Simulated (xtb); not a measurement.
**CH3F3OTi (Ti(OMe)F3) at GFN0-xTB**

Aim: the energy change on altering one bond length of CH3F3OTi (Ti(OMe)F3) at GFN0-xTB, from 2 runs. 

Program for the calculation: xtb 6.7.1.

**1. Starting point**

CH3F3OTi: 9 atoms, total charge 0, spin state singlet. As SMILES, `C[O][Ti]([F])([F])[F]`. The shape comes from GFN2-xTB, which is rough for such elements, and wasn't checked as a minimum.

Bond lengths: Ti1–O2 1.657 Å, O2–C3 1.393 Å, Ti1–F7 1.714 Å, Ti1–F8 1.714 Å, Ti1–F9 1.714 Å, C3–H4 1.098 Å, C3–H5 1.098 Å, C3–H6 1.098 Å. Some angles: Ti1–O2–C3 179.4°, O2–Ti1–F7 110.1°, O2–Ti1–F8 110.1°, O2–Ti1–F9 110.1°, F7–Ti1–F8 108.9°, F7–Ti1–F9 108.8°, F8–Ti1–F9 108.8°, O2–C3–H4 109.6°, O2–C3–H5 109.6°, O2–C3–H6 109.6°.

**2. Energy and gradient at GFN0-xTB**

File input.xyz:

```xyz
9
start
Ti    -0.31358     0.50125    -1.34112
O      0.03417    -0.05969     0.17825
C      0.33770    -0.54063     1.44997
H     -0.09946    -1.53941     1.57957
H     -0.07445     0.13866     2.20790
H      1.42755    -0.60123     1.56976
F      1.13543     0.77095    -2.21586
F     -1.18231     1.97528    -1.23995
F     -1.26505    -0.64518    -2.18853
```

Command:

```
$ xtb input.xyz --gfn0 --uhf 0 --grad > input.out
```

Output, shortened:

```text
* xtb version 6.7.1
[...]
[WARNING] Please study the warnings concerning your input carefully
-1- prog_main_parseArguments: The use of '--gfn0' is discouraged, please use '--gfn 0' next time
########################################################################
[...]
          :  # basis functions                  36          :
[...]
          :  # electrons                        38          :
[...]
 Zeroth order Hamiltonian       ...        0 min,  0.000 sec ( 16.514%)
[...]
         ::                     SUMMARY                     ::
         :::::::::::::::::::::::::::::::::::::::::::::::::::::
         :: total energy             -20.601722570942 Eh    ::
         :: gradient norm              0.052014220130 Eh/a0 ::
         :: HOMO-LUMO gap              4.491115620348 eV    ::
         ::.................................................::
         :: H0 energy                -20.355077524459 Eh    ::
         :: repulsion energy           0.125647234124 Eh    ::
         :: electrostat energy        -0.357999761689 Eh    ::
         :: -> Gsolv                   0.000000000000 Eh    ::
         ::    -> Gsasa                0.000000000000 Eh    ::
         ::    -> Gshift               0.000000000000 Eh    ::
         :: dispersion energy         -0.002069216104 Eh    ::
         :: short-range corr.         -0.012223302813 Eh    ::
         :: add. restraining           0.000000000000 Eh    ::
         :: total charge              -0.000000000000 e     ::
         :::::::::::::::::::::::::::::::::::::::::::::::::::::
[...]
        19        2.0000           -0.4216082             -11.4725 (HOMO)
        20                         -0.2565628              -6.9814 (LUMO)
[...]
     #   Z          covCN         q      C6AA      α(0)
     1  22 Ti       2.756     1.390   195.171    30.866
     2   8 O        1.578    -0.695    27.411     7.079
     3   6 C        3.659     0.077    21.851     6.783
     4   1 H        0.923     0.080     1.975     2.198
     5   1 H        0.923     0.081     1.972     2.196
     6   1 H        0.923     0.080     1.976     2.198
     7   9 F        0.664    -0.338    12.828     4.128
     8   9 F        0.664    -0.338    12.826     4.128
     9   9 F        0.664    -0.338    12.827     4.128
[...]
     #   Z sym  total        # sym  WBO       # sym  WBO       # sym  WBO
 ---------------------------------------------------------------------------
     1  22 Ti   3.501 --     2 O    1.132     7 F    0.766     9 F    0.765
                             8 F    0.765
     2   8 O    2.192 --     1 Ti   1.132     3 C    1.007
     3   6 C    3.952 --     2 O    1.007     5 H    0.973     4 H    0.973
                             6 H    0.973
     4   1 H    0.991 --     3 C    0.973
     5   1 H    0.991 --     3 C    0.973
     6   1 H    0.991 --     3 C    0.973
     7   9 F    0.782 --     1 Ti   0.766
     8   9 F    0.782 --     1 Ti   0.765
     9   9 F    0.782 --     1 Ti   0.765
 ---------------------------------------------------------------------------
[...]
          | TOTAL ENERGY              -20.601722570942 Eh   |
          | GRADIENT NORM               0.052014220130 Eh/α |
          | HOMO-LUMO GAP               4.491115620348 eV   |
           -------------------------------------------------
[...]
```

Standard error:

```text
normal termination of xtb
```

Wall time 0.034 s (1 thread of Intel Xeon Platinum 8259CL at 2.50GHz (Skylake/Cascade Lake), shared host).

**3. The distorted shape**

File .CHRG:

```
0
```

File .UHF:

```
0
```

File coord:

```
$coord
      0.306472003440      2.030497492828     -1.733623408375  ti
      0.963624263278      0.970474520480      1.137569773598  o
      1.537212833886      0.061629638102      3.540772280807  c
      0.711100161244     -1.825791020651      3.785680786558  h
      0.758362211621      1.345301697299      4.973052402444  h
      3.596730850809     -0.052887765050      3.767142573276  h
      3.044704055284      2.540156628639     -3.386642438630  f
     -1.335189772807      4.816010492310     -1.542439816347  f
     -2.390598033958     -1.219213501086     -4.135722315527  f
$end
```

Command:

```
$ xtb coord --grad --gfn 0 --json > coord.out 2> xtb.err
```

Output, shortened:

```text
* xtb version 6.7.1
[...]
          :  # basis functions                  36          :
[...]
          :  # electrons                        38          :
[...]
 Zeroth order Hamiltonian       ...        0 min,  0.000 sec ( 13.700%)
[...]
         ::                     SUMMARY                     ::
         :::::::::::::::::::::::::::::::::::::::::::::::::::::
         :: total energy             -20.571719157317 Eh    ::
         :: gradient norm              0.055559936369 Eh/a0 ::
         :: HOMO-LUMO gap              4.095121895743 eV    ::
         ::.................................................::
         :: H0 energy                -20.310840078858 Eh    ::
         :: repulsion energy           0.110067448513 Eh    ::
         :: electrostat energy        -0.356745255266 Eh    ::
         :: -> Gsolv                   0.000000000000 Eh    ::
         ::    -> Gsasa                0.000000000000 Eh    ::
         ::    -> Gshift               0.000000000000 Eh    ::
         :: dispersion energy         -0.001977968894 Eh    ::
         :: short-range corr.         -0.012223302813 Eh    ::
         :: add. restraining           0.000000000000 Eh    ::
         :: total charge              -0.000000000000 e     ::
         :::::::::::::::::::::::::::::::::::::::::::::::::::::
[...]
        19        2.0000           -0.4214395             -11.4680 (HOMO)
        20                         -0.2709465              -7.3728 (LUMO)
[...]
     #   Z          covCN         q      C6AA      α(0)
     1  22 ti       2.324     1.337   210.563    35.017
     2   8 o        1.578    -0.699    27.504     7.090
     3   6 c        3.659     0.080    21.804     6.775
     4   1 h        0.923     0.084     1.940     2.178
     5   1 h        0.923     0.085     1.929     2.172
     6   1 h        0.923     0.084     1.934     2.175
     7   9 f        0.664    -0.336    12.806     4.124
     8   9 f        0.664    -0.336    12.804     4.124
     9   9 f        0.232    -0.300    12.715     4.147
[...]
          | TOTAL ENERGY              -20.571719157317 Eh   |
          | GRADIENT NORM               0.055559936369 Eh/α |
          | HOMO-LUMO GAP               4.095121895743 eV   |
           -------------------------------------------------
[...]
```

Standard error:

```text
normal termination of xtb
```

Run time: 0.034 s. Hardware: 1 thread of Intel Xeon Platinum 8259CL at 2.50GHz (Skylake/Cascade Lake), shared host.

**4. Summary of results**

Level: GFN0-xTB.

```
                                                          quantity         value
                                         first shape: total energy  -20.60172 Eh
                                        first shape: dipole moment        3.36 D
                                          first shape: HOMO energy     -11.47 eV
                                          first shape: LUMO energy      -6.98 eV
                                        first shape: HOMO–LUMO gap       4.49 eV
                                    first shape: dispersion energy  -5.43 kJ/mol
                             first shape: largest force on an atom    1.433 eV/Å
                       first shape: mean polarisability (D4 model)    63.7 bohr³
                                     distorted shape: total energy  -20.57172 Eh
                                    distorted shape: dipole moment        6.53 D
                                      distorted shape: HOMO energy     -11.47 eV
                                      distorted shape: LUMO energy      -7.37 eV
                                    distorted shape: HOMO–LUMO gap       4.10 eV
                                distorted shape: dispersion energy  -5.19 kJ/mol
                         distorted shape: largest force on an atom    1.979 eV/Å
                   distorted shape: mean polarisability (D4 model)    67.8 bohr³
energy change with the Ti1–F9 bond stretched from 1.714 to 2.571 Å      0.816 eV
```

What this shows: With the Ti1–F9 bond stretched from 1.714 to 2.571 Å the energy rises by 0.82 eV (78.8 kJ/mol). The first shape isn't relaxed at this level, so the change isn't measured from a minimum. The largest force (first shape) is 1.43 eV/Å: the shape isn't a stationary point for this species at this level.
